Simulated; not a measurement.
# MoH: the cost of one run

Method: DFT PBE, scalar-relativistic, plane waves, PAW.

## Step 1: The system as given

The structure is cubic, space group Fm-3m (No. 225). The conventional cell has a = 4.642 Å, b = 4.642 Å, c = 4.642 Å, α = 90.00°, β = 90.00°, γ = 90.00°. H (site symmetry m-3m) has 6 Mo at 2.32 Å in its first shell of neighbours. Mo (site symmetry m-3m) has 6 H at 2.32 Å in its first shell of neighbours.

As a file:

```cif
data_structure
_symmetry_space_group_name_H-M 'P 1'
_symmetry_Int_Tables_number 1
_cell_length_a 3.2823
_cell_length_b 3.2823
_cell_length_c 3.2823
_cell_angle_alpha 60.000
_cell_angle_beta 60.000
_cell_angle_gamma 60.000
_cell_volume 25.00
loop_
_atom_site_label
_atom_site_type_symbol
_atom_site_fract_x
_atom_site_fract_y
_atom_site_fract_z
_atom_site_occupancy
H1 H 0.50000 0.50000 0.50000 1
Mo1 Mo 0.00000 0.00000 0.00000 1
```

Recipe of the guess: random cell by space group and Wyckoff sites (Fm-3m, No. 225). Lengths come from tabulated atomic sizes and are only a guess.

## Step 2: Probe: one point on a coarse mesh

File input.yaml:

```yaml
crystal:
  lattice:
    - [0.0, 2.32093135, 2.32093135]
    - [2.32093135, 0.0, 2.32093135]
    - [2.32093135, 2.32093135, 0.0]
  atoms:
    - { symbol: H, position: [0.5, 0.5, 0.5] }
    - { symbol: Mo, position: [0.0, 0.0, 0.0] }
basis:
  ecutwfc: 420
kpoints:
  mp_grid: { grid: [6, 6, 6] }
hamiltonian:
  xc: pbe
scf:
  occupations: { method: gaussian, width: 0.1 }
  lower_state_search: "off"
output:
  forces: true
  stress: true
  eigenvalues: true
```

Command:

```bash
$ dft run input.yaml --threads 1 --pin off --max-ram 2560MiB --backend cpu --events-out ev --progress --plain --runs-dir out
```

Q: Estimate wall time and peak memory on 1 thread of Intel Xeon at 2.50GHz (Skylake/Cascade Lake), shared host.

About 1.6 s, with a peak of 0.28 GiB.
